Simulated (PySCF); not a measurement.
# C8H8: a tour of settings

Which settings matter for C8H8 (`C#CCCC1=CC1=C`)?

The runs use PySCF 2.14.0, with density-fitted response routines of our own; the level of theory stands in each step. All values are computed, except where a source is named. Atoms count from 0, in the outputs and in this text.

## 1. Starting geometry

16 atoms, charge 0, multiplicity 1; geometry from: GFN2-xTB.

Bonds of the start (Å): C0–C1 1.20, C1–C2 1.45, C2–C3 1.54, C3–C4 1.47, C4–C5 1.33, C5–C6 1.45, C6–C7 1.31, C6–C4 1.45, C0–H8 1.05, C2–H9 1.09, C2–H10 1.09, C3–H11 1.10, C3–H12 1.10, C5–H13 1.06, C7–H14 1.08, C7–H15 1.08.

## 2. Shielding tensors: PBE0/6-31G*

The job: settings as JSON, then the geometry in Å.

```
{"job": {"kind": "nmr", "xc": "PBE0", "basis": "6-31G*", "pop": false, "gauge": [0, 0, 0], "scf": {"max_cycle": 73}}, "charge": 0, "multiplicity": 1}
C     -2.124242     1.790780    -2.549980
C     -1.831355     1.045906    -1.660827
C     -1.437887     0.167680    -0.579223
C      0.007516     0.447460    -0.142351
C      0.428286    -0.440790     0.944826
C      0.147759    -1.425556     1.790015
C      1.479739    -0.856269     1.855001
C      2.691388    -0.779078     2.348383
H     -2.397720     2.435471    -3.330467
H     -1.528536    -0.871858    -0.907228
H     -2.112711     0.316957     0.268710
H      0.688792     0.319878    -0.990582
H      0.103463     1.487098     0.188840
H     -0.545938    -2.137469     2.167500
H      3.405762    -0.063933     1.977350
H      3.018087    -1.427335     3.143590
```

Method: common gauge origin PBE0/6-31G* NMR shielding, non-relativistic, gas phase.

On the command line:

```console
$ OMP_NUM_THREADS=1 python probes_run.py task.json out
```

This one command runs all jobs of the session in turn.

The program printed:

```text
final grid: 132640 points
cycle   1  E = -309.0217940721  dE =  1.354e+00  |g| = 4.891e-01  |ddm| = 4.139e+00
cycle   2  E = -309.0186045575  dE =  3.190e-03  |g| = 5.044e-01  |ddm| = 1.184e+00
cycle   3  E = -309.0863630790  dE = -6.776e-02  |g| = 1.238e-01  |ddm| = 6.678e-01
cycle   4  E = -309.0902558239  dE = -3.893e-03  |g| = 3.943e-02  |ddm| = 1.728e-01
cycle   5  E = -309.0905296313  dE = -2.738e-04  |g| = 2.310e-02  |ddm| = 4.815e-02
cycle   6  E = -309.0906626209  dE = -1.330e-04  |g| = 3.538e-03  |ddm| = 2.521e-02
cycle   7  E = -309.0906655257  dE = -2.905e-06  |g| = 1.252e-03  |ddm| = 4.771e-03
cycle   8  E = -309.0906659019  dE = -3.762e-07  |g| = 1.359e-04  |ddm| = 1.200e-03
cycle   9  E = -309.0906659044  dE = -2.494e-09  |g| = 1.038e-04  |ddm| = 2.488e-04
cycle  10  E = -309.0906659070  dE = -2.580e-09  |g| = 2.396e-05  |ddm| = 1.123e-04
cycle  11  E = -309.0906659071  dE = -1.354e-10  |g| = 7.711e-06  |ddm| = 3.219e-05
converged SCF energy = -309.0906659071

GIAO shielding tensors (ppm)
atom      isotropic    diamagn.    paramagn.     s11        s22        s33       span
  0 C      110.028     213.530    -103.503     32.879     37.301    259.904    227.025
  1 C      192.173     410.140    -217.967    131.034    142.505    302.981    171.947
  2 C      251.459     424.767    -173.309    219.325    258.180    276.870     57.545
  3 C      244.545     454.542    -209.997    220.308    255.130    258.196     37.887
  4 C      136.013     491.298    -355.285      1.281    107.017    299.740    298.459
  5 C      108.267     341.087    -232.820    -13.459    105.018    233.242    246.701
  6 C      130.446     396.995    -266.549     57.253     81.898    252.187    194.935
  7 C      125.450     248.457    -123.007     29.526    156.686    190.139    160.612
  8 H      -78.684    -175.429      96.745   -143.653   -139.803     47.406    191.059
  9 H       58.157     102.464     -44.307      9.720     60.963    103.787     94.068
 10 H       49.149      78.856     -29.707     -2.024     49.834     99.639    101.663
 11 H       66.145     131.923     -65.778     32.464     70.570     95.402     62.938
 12 H       57.350     108.448     -51.099     19.354     61.837     90.859     71.505
 13 H       -2.528     -19.883      17.355    -63.517    -12.068     68.000    131.517
 14 H        7.229       2.884       4.345    -71.972     -3.548     97.208    169.180
 15 H      -59.826    -153.703      93.877   -138.102    -87.784     46.410    184.512
```

Run time: 16 s. Hardware: 1 thread of Arm Neoverse V1, shared host.

It converged, yet the result is unsound: a common gauge origin replaces GIAOs, so the shieldings depend on where the origin lies.

## 3. Indirect couplings: PBE0/6-31++G**

Settings changed since step 2:

```diff
@@ -1,2 +1,2 @@
-{"job": {"kind": "nmr", "xc": "PBE0", "basis": "6-31G*", "pop": false, "gauge": [0, 0, 0], "scf": {"max_cycle": 73}}, "charge": 0, "multiplicity": 1}
+{"job": {"kind": "j", "xc": "PBE0", "basis": "6-31++G**"}, "charge": 0, "multiplicity": 1}
 C     -2.124242     1.790780    -2.549980
```

Method: PBE0/6-31++G** indirect spin-spin coupling, non-relativistic, gas phase.

The program printed:

```text
coarse grid: 13648 points
cycle   1  E = -309.1174730257  dE =  1.355e+00  |g| = 4.782e-01  |ddm| = 2.922e+01
cycle   2  E = -309.1048407992  dE =  1.263e-02  |g| = 5.258e-01  |ddm| = 7.944e+00
cycle   3  E = -309.1811260527  dE = -7.629e-02  |g| = 1.125e-01  |ddm| = 5.591e+00
cycle   4  E = -309.1842548807  dE = -3.129e-03  |g| = 4.031e-02  |ddm| = 4.514e-01
cycle   5  E = -309.1845678273  dE = -3.129e-04  |g| = 2.247e-02  |ddm| = 1.150e-01
cycle   6  E = -309.1846926781  dE = -1.249e-04  |g| = 3.258e-03  |ddm| = 5.619e-02
cycle   7  E = -309.1846951072  dE = -2.429e-06  |g| = 1.412e-03  |ddm| = 1.840e-02
final grid: 132640 points
cycle   8  E = -309.1158555641  dE = -3.671e-05  |g| = 7.281e-03  |ddm| = 1.756e-01
cycle   9  E = -309.1158542625  dE =  1.302e-06  |g| = 7.750e-03  |ddm| = 7.248e-02
cycle  10  E = -309.1158708054  dE = -1.654e-05  |g| = 1.551e-03  |ddm| = 4.243e-02
cycle  11  E = -309.1158713998  dE = -5.944e-07  |g| = 2.312e-04  |ddm| = 3.926e-03
cycle  12  E = -309.1158714074  dE = -7.599e-09  |g| = 1.584e-04  |ddm| = 1.400e-03
cycle  13  E = -309.1158714133  dE = -5.963e-09  |g| = 4.174e-05  |ddm| = 4.462e-04
cycle  14  E = -309.1158714137  dE = -4.039e-10  |g| = 1.328e-05  |ddm| = 1.740e-04
converged SCF energy = -309.1158714137

Indirect spin-spin couplings (Hz)
  i      j    bonds     total        FC       PSO       DSO        SD
  0 C    1 C    1    173.477   168.405     4.984     0.088         -
  0 C    2 C    2      5.946     6.256    -0.167    -0.143         -
  0 C    3 C    3      4.251     4.334    -0.032    -0.052         -
  0 C    4 C    4      0.815     0.787     0.076    -0.048         -
  0 C    6 C    5      0.340     0.345     0.035    -0.040         -
  0 C    8 H    1    240.611   241.519    -1.399     0.492         -
  0 C    9 H    3      6.574     6.461     0.560    -0.447         -
  0 C   10 H    3      6.560     6.452     0.553    -0.445         -
  0 C   11 H    4     -0.356    -0.262     0.023    -0.117         -
  0 C   12 H    4     -0.362    -0.268     0.025    -0.119         -
  1 C    2 C    1     79.088    80.326    -1.466     0.228         -
  1 C    3 C    2     -3.608    -3.592    -0.057     0.042         -
  1 C    4 C    3      7.635     7.642     0.023    -0.030         -
  1 C    6 C    4      0.882     0.889     0.031    -0.038         -
  1 C    8 H    2     34.485    31.043     4.674    -1.232         -
  1 C    9 H    2    -12.632   -12.484    -0.063    -0.086         -
  1 C   10 H    2    -12.623   -12.477    -0.061    -0.085         -
  1 C   11 H    3      2.256     2.149    -0.019     0.126         -
  1 C   12 H    3      2.148     2.043    -0.016     0.120         -
  2 C    3 C    1     54.897    54.691    -0.017     0.223         -
  2 C    4 C    2     -0.033     0.015    -0.101     0.054         -
  2 C    5 C    3      2.986     3.038    -0.058     0.005         -
  2 C    6 C    3      4.082     4.148    -0.016    -0.050         -
  2 C    7 C    4      0.235     0.237     0.047    -0.049         -
  2 C    8 H    3      4.544     4.669     0.368    -0.493         -
  2 C    9 H    1    159.904   158.308     0.714     0.883         -
  2 C   10 H    1    159.724   158.125     0.716     0.882         -
  2 C   11 H    2     -3.830    -3.906     0.178    -0.102         -
  2 C   12 H    2     -3.886    -3.962     0.175    -0.100         -
  2 C   13 H    4      0.610     0.592     0.035    -0.017         -
  2 C   14 H    5      0.157     0.195     0.105    -0.143         -
  2 C   15 H    5      0.744     0.795     0.143    -0.193         -
  3 C    4 C    1     61.807    63.175    -1.635     0.266         -
  3 C    5 C    2     -3.726    -3.105    -0.541    -0.079         -
  3 C    6 C    2      0.098     0.338    -0.198    -0.042         -
  3 C    7 C    3     -0.969    -0.929     0.006    -0.047         -
  3 C    8 H    4     -2.534    -2.417     0.125    -0.242         -
  3 C    9 H    2     -4.969    -5.067     0.187    -0.089         -
  3 C   10 H    2     -4.970    -5.066     0.184    -0.088         -
  3 C   11 H    1    156.390   154.844     0.647     0.899         -
  3 C   12 H    1    156.252   154.703     0.650     0.899         -
  3 C   13 H    3      0.699     0.933     0.098    -0.333         -
  3 C   14 H    4      1.439     1.455     0.025    -0.040         -
  3 C   15 H    4      0.844     0.955     0.173    -0.283         -
  4 C    5 C    1     54.683    60.785    -6.294     0.192         -
  4 C    6 C    1     34.283    36.004    -1.950     0.228         -
  4 C    7 C    2     -2.742    -1.693    -0.954    -0.095         -
  4 C    9 H    3      2.151     2.173    -0.184     0.161         -
  4 C   10 H    3      2.023     2.051    -0.183     0.155         -
  4 C   11 H    2    -11.155   -11.034    -0.150     0.029         -
  4 C   12 H    2    -11.251   -11.138    -0.141     0.028         -
  4 C   13 H    2     -5.312    -4.299    -0.241    -0.772         -
  4 C   14 H    3      4.901     5.186    -0.114    -0.171         -
  4 C   15 H    3     10.043    10.588    -0.073    -0.472         -
  5 C    6 C    1     35.906    37.644    -1.930     0.193         -
  5 C    7 C    2     -2.187    -1.094    -0.980    -0.113         -
  5 C    9 H    4     -0.265    -0.197    -0.176     0.108         -
  5 C   10 H    4     -0.273    -0.202    -0.175     0.104         -
  5 C   11 H    3      9.040     9.210     0.229    -0.399         -
  5 C   12 H    3      9.046     9.210     0.231    -0.395         -
  5 C   13 H    1    219.722   220.085    -1.147     0.784         -
  5 C   14 H    3     10.225    10.810    -0.064    -0.521         -
  5 C   15 H    3      5.150     5.466    -0.088    -0.229         -
  6 C    7 C    1    108.101   113.761    -5.849     0.189         -
  6 C    9 H    4     -0.319    -0.210     0.066    -0.175         -
  6 C   10 H    4     -0.332    -0.221     0.068    -0.179         -
  6 C   11 H    3      0.325     0.412     0.007    -0.094         -
  6 C   12 H    3      0.211     0.298     0.013    -0.100         -
  6 C   13 H    2      1.080     1.399     0.311    -0.629         -
  6 C   14 H    2     -2.461    -1.067    -0.958    -0.436         -
  6 C   15 H    2     -3.106    -1.703    -0.959    -0.443         -
  7 C   11 H    4      0.422     0.512     0.020    -0.109         -
  7 C   12 H    4      0.418     0.509     0.023    -0.114         -
  7 C   13 H    3     -2.431    -1.969    -0.037    -0.425         -
  7 C   14 H    1    174.344   172.775     0.928     0.641         -
  7 C   15 H    1    174.193   172.635     0.924     0.634         -
  8 H    9 H    4     -4.438    -3.889     1.026    -1.575         -
  8 H   10 H    4     -4.447    -3.898     1.023    -1.571         -
  8 H   11 H    5     -0.153     0.166     0.403    -0.723         -
  8 H   12 H    5     -0.153     0.167     0.406    -0.726         -
  8 H   13 H    7     -0.261    -0.046     0.411    -0.626         -
  8 H   15 H    8     -0.195    -0.019     0.327    -0.503         -
  9 H   10 H    2    -18.572   -18.249     1.801    -2.124         -
  9 H   11 H    3      3.298     3.320     0.325    -0.348         -
  9 H   12 H    3     11.047    11.865     1.917    -2.736         -
  9 H   14 H    6     -0.215    -0.011     0.431    -0.636         -
  9 H   15 H    6     -0.248    -0.025     0.453    -0.677         -
 10 H   11 H    3     11.081    11.899     1.917    -2.735         -
 10 H   12 H    3      3.516     3.523     0.298    -0.305         -
 10 H   14 H    6     -0.218    -0.012     0.436    -0.643         -
 10 H   15 H    6     -0.252    -0.027     0.458    -0.683         -
 11 H   12 H    2    -22.627   -22.371     1.697    -1.953         -
 11 H   13 H    4     -3.298    -2.766     1.012    -1.544         -
 11 H   14 H    5     -0.368    -0.383    -0.130     0.146         -
 11 H   15 H    5     -0.403    -0.060     0.615    -0.959         -
 12 H   13 H    4     -3.402    -2.876     1.005    -1.531         -
 12 H   14 H    5     -0.386    -0.394    -0.112     0.120         -
 12 H   15 H    5     -0.422    -0.077     0.619    -0.964         -
 13 H   14 H    4      0.858     1.629     1.089    -1.860         -
 13 H   15 H    4      2.617     2.928     0.478    -0.789         -
 14 H   15 H    2     -5.861    -5.225     2.974    -3.610         -
```

It took 36 s on 1 thread of Arm Neoverse V1, shared host; peak memory 0.91 GiB.

This basis has no tight s functions, so the Fermi-contact terms are rough.

Couplings of 1 Hz or more over one to four bonds, nine at most for each number, with means over like pairs (isotopes 13C, 1H):

```csv
pair,bonds,J (Hz),Fermi contact (Hz),dihedral (°)
C0–H8,1,240.6,241.5,–
C5–H13,1,219.7,220.1,–
C7–H14,1,174.3,172.8,–
C7–H15,1,174.2,172.6,–
C0–C1,1,173.5,168.4,–
C2–H9,1,159.8,158.2,–
C3–H11,1,156.3,154.8,–
C6–C7,1,108.1,113.8,–
C1–C2,1,79.1,80.3,–
C1–H8,2,34.5,31.0,–
H11–H12,2,-22.6,-22.4,–
H9–H10,2,-18.6,-18.2,–
C1–H9,2,-12.6,-12.5,–
C4–H11,2,-11.2,-11.1,–
C0–C2,2,5.9,6.3,–
H14–H15,2,-5.9,-5.2,–
C4–H13,2,-5.3,-4.3,–
C3–H9,2,-5.0,-5.1,–
H9–H12,3,11.1,11.9,-180
C5–H14,3,10.2,10.8,180
C4–H15,3,10.0,10.6,-180
C5–H11,3,9.0,9.2,-122
C1–C4,3,7.6,7.6,-179
C0–H9,3,6.6,6.5,–
C5–H15,3,5.2,5.5,0
C4–H14,3,4.9,5.2,0
C2–H8,3,4.5,4.7,–
H8–H9,4,-4.4,-3.9,–
H11–H13,4,-3.4,-2.8,–
H13–H15,4,2.6,2.9,–
C3–H8,4,-2.5,-2.4,–
C3–H14,4,1.4,1.5,–
```

The spin-dipole term was not solved, so all couplings lack that part.

## 4. Excited states and response: HF/6-31++G**

Settings changed since step 3:

```diff
@@ -1,2 +1,2 @@
-{"job": {"kind": "j", "xc": "PBE0", "basis": "6-31++G**"}, "charge": 0, "multiplicity": 1}
+{"job": {"kind": "uv", "xc": "HF", "basis": "6-31++G**", "nstates": 1, "ntriplets": 5, "tda": true, "scf": {"conv": 1e-06}}, "charge": 0, "multiplicity": 1}
 C     -2.124242     1.790780    -2.549980
```

With the program's defaults for keys left out, this is: TDA HF/6-31++G**, vertical, gas phase, core orbitals frozen in the response.

The program printed:

```text
final grid: 132640 points
cycle   1  E = -307.3332048543  dE =  2.332e+00  |g| = 5.328e-01  |ddm| = 2.839e+01
cycle   2  E = -307.4268075270  dE = -9.360e-02  |g| = 2.301e-01  |ddm| = 2.846e+00
cycle   3  E = -307.4404271665  dE = -1.362e-02  |g| = 9.086e-02  |ddm| = 1.119e+00
cycle   4  E = -307.4430986263  dE = -2.671e-03  |g| = 1.991e-02  |ddm| = 4.596e-01
cycle   5  E = -307.4432056678  dE = -1.070e-04  |g| = 5.387e-03  |ddm| = 9.219e-02
cycle   6  E = -307.4432169953  dE = -1.133e-05  |g| = 1.637e-03  |ddm| = 5.044e-02
cycle   7  E = -307.4432186242  dE = -1.629e-06  |g| = 7.310e-04  |ddm| = 1.585e-02
cycle   8  E = -307.4432189464  dE = -3.222e-07  |g| = 2.176e-04  |ddm| = 6.139e-03
converged SCF energy = -307.4432189464

Static polarisability (au): isotropic 87.761, principal 57.773 81.200 124.310

Singlet excitations
state   eV       nm        f      main configurations
  1   5.3898    230.0   0.01741   H->L 0.39, H->L+2 0.38

Triplet excitations (Tamm-Dancoff, eV): 3.6280 4.4611 4.8401 5.2063 5.7849
```

Run time: 17 s. Hardware: 1 thread of Arm Neoverse V1, shared host; peak memory 0.81 GiB.

The orbitals next to the gap, with their largest atomic shares:

```csv
orbital,eV,atoms
HOMO−3,-11.80,"C6 26 %, C4 15 %, C5 14 %"
HOMO−2,-10.77,"C0 49 %, C1 40 %"
HOMO−1,-10.67,"C0 42 %, C1 34 %, C3 6 %"
HOMO,-8.01,"C7 51 %, C5 17 %, C6 15 %"
LUMO,1.04,"H13 27 %, H8 19 %, H10 13 %"
LUMO+1,1.25,"H8 46 %, H13 27 %, C0 7 %"
LUMO+2,1.51,"H14 33 %, H12 12 %, H11 12 %"
```

With each of the 1 states as a Gaussian band of 0.4 eV half-width at 1/e, the curve within the window shown has maxima at 230 nm (ε 700) L/(mol cm). Beyond the last state computed it falls off for lack of states. The curve at chosen wavelengths:

(nm, ε (L/mol/cm)): (218, 402), (220, 480), (221, 517), (223, 585), (224, 615), (226, 663), (228, 694), (229, 702), (231, 703), (232, 697), (234, 671), (236, 630), (237, 605), (239, 549), (240, 518), (242, 455), (244, 392), (245, 361), (247, 302), (248, 274), (250, 224), (252, 179), (253, 160), (255, 125), (256, 110), (258, 85)

Leading natural transition orbitals of singlet state 1: the hole lies on C7 40 %; C5, C6 about 15 % each; C4 12 %; the particle on H14, H15 about 21 % each; H13 12 %; C6 9 %.

Ground-state properties from the same run:

```csv
property,computed
dipole moment (D),2.22
polarisability (Å³),13.00
HOMO–LUMO gap (eV),9.05
−ε(HOMO) (eV),8.01
```

Orbitals, density, ELF and potential are computed afterwards from the orbital file.

Frontier orbitals at HF/6-31++G**, with the share of their density that lies nearest to each atom:

```csv
orbital,energy (eV),lies on
HOMO,-8.01,"C7 40 %; C4, C5, C6 about 14 % each; H14, H15 about 6 % each"
LUMO,1.04,"H13 26 %; H9, H10 about 15 % each; H8 13 %"
```

ELF in a plane through or near 12 of the atoms.

Ten even steps from '0' (0.00) to '9' (1.00):
```
0000000000000000000000000000
0000000000000000000000000000
0000000000000000000000000000
0000000000000000000000000000
0000003873000000000000000000
0000008998000000000111110000
0000007997000011002444782000
0000125883010255105768998000
0000899537685523216832997000
0001999482595913653261883000
0000899251445869475287520000
0000372058777415438676410000
0000000047237103641244100000
0000000015994001320000000000
0000000018996000100000000000
0000000018996000000000000000
0000000003882000000000000000
0000000000000000000000000000
0000000000000000000000000000
0000000000000000000000000000
```
The map spans 14.9 Å across and 9.9 Å up, centred on the molecule. Atoms in the plane (x, y in Å): C0 (3.9, 0.5), C1 (2.9, 0.0), C2 (1.6, -0.6), C3 (0.4, 0.4), C4 (-0.9, -0.2), C5 (-1.6, -1.3), C6 (-2.3, 0.0), C7 (-3.4, 0.7), H8 (4.9, 1.0), H13 (-1.7, -2.3), H14 (-3.3, 1.8), H15 (-4.4, 0.3).

On the surface of density 0.002 e/bohr³ the electrostatic potential runs from -1.25 V near C7 to 1.60 V near H8.

## 5. TDDFT and polarisability: KT3/def2-SVPD

Settings changed since step 4:

```diff
@@ -1,2 +1,2 @@
-{"job": {"kind": "uv", "xc": "HF", "basis": "6-31++G**", "nstates": 1, "ntriplets": 5, "tda": true, "scf": {"conv": 1e-06}}, "charge": 0, "multiplicity": 1}
+{"job": {"kind": "uv", "xc": "KT3", "basis": "def2-SVPD", "nstates": 6, "ntriplets": 5, "tda": false, "scf": {"guess": "vsap"}}, "charge": 0, "multiplicity": 1}
 C     -2.124242     1.790780    -2.549980
```

Level: TDDFT KT3/def2-SVPD, vertical, gas phase, core orbitals frozen in the response.

The program printed:

```text
final grid: 132640 points
cycle   1  E = -306.2759709441  dE =  6.774e+00  |g| = 4.548e+00  |ddm| = 1.584e+02
cycle   2  E = -275.3418418602  dE =  3.093e+01  |g| = 9.737e+00  |ddm| = 1.595e+02
cycle   3  E = -304.6922128846  dE = -2.935e+01  |g| = 3.974e+00  |ddm| = 4.739e+01
cycle   4  E = -281.2303050498  dE =  2.346e+01  |g| = 7.028e+00  |ddm| = 8.724e+01
cycle   5  E = -314.0858779565  dE = -3.286e+01  |g| = 1.020e+00  |ddm| = 8.360e+01
cycle   6  E = -313.8980977619  dE =  1.878e-01  |g| = 1.334e+00  |ddm| = 4.206e+00
cycle   7  E = -314.3503120895  dE = -4.522e-01  |g| = 3.402e-01  |ddm| = 2.641e+00
cycle   8  E = -314.3846111481  dE = -3.430e-02  |g| = 1.089e-01  |ddm| = 1.048e+00
cycle   9  E = -314.3876906800  dE = -3.080e-03  |g| = 3.337e-02  |ddm| = 3.495e-01
cycle  10  E = -314.3876920517  dE = -1.372e-06  |g| = 3.373e-02  |ddm| = 1.376e-01
cycle  11  E = -314.3879756803  dE = -2.836e-04  |g| = 1.406e-02  |ddm| = 7.017e-02
cycle  12  E = -314.3880290389  dE = -5.336e-05  |g| = 3.485e-03  |ddm| = 4.308e-02
cycle  13  E = -314.3880320606  dE = -3.022e-06  |g| = 8.446e-04  |ddm| = 8.700e-03
cycle  14  E = -314.3880321926  dE = -1.319e-07  |g| = 4.879e-04  |ddm| = 2.586e-03
cycle  15  E = -314.3880322584  dE = -6.584e-08  |g| = 6.515e-05  |ddm| = 1.121e-03
cycle  16  E = -314.3880322585  dE = -3.831e-11  |g| = 6.406e-05  |ddm| = 2.395e-04
cycle  17  E = -314.3880322595  dE = -1.062e-09  |g| = 9.658e-06  |ddm| = 1.445e-04
cycle  18  E = -314.3880322595  dE = -5.912e-12  |g| = 8.267e-06  |ddm| = 3.895e-05
converged SCF energy = -314.3880322595

Static polarisability (au): isotropic 95.743, principal 61.042 86.710 139.478

Singlet excitations
state   eV       nm        f      main configurations
  1   3.9470    314.1   0.02106   H->L 0.98
  2   4.5468    272.7   0.00002   H->L+1 1.00
  3   5.0170    247.1   0.00183   H->L+3 0.86, H->L+2 0.14
  4   5.0408    246.0   0.02425   H->L+2 0.82, H->L+3 0.14
  5   5.2864    234.5   0.01251   H->L+4 1.00
  6   5.3739    230.7   0.00017   H-1->L 0.99

Triplet excitations (Tamm-Dancoff, eV): 3.1261 4.5110 4.6583 5.0044 5.1548
```

Run time: 59 s. Hardware: 1 thread of Arm Neoverse V1, shared host.

In short: HOMO -4.94 eV, LUMO -1.34 eV; lowest singlet 3.95 eV.

(Continued in part 2 of 2.)
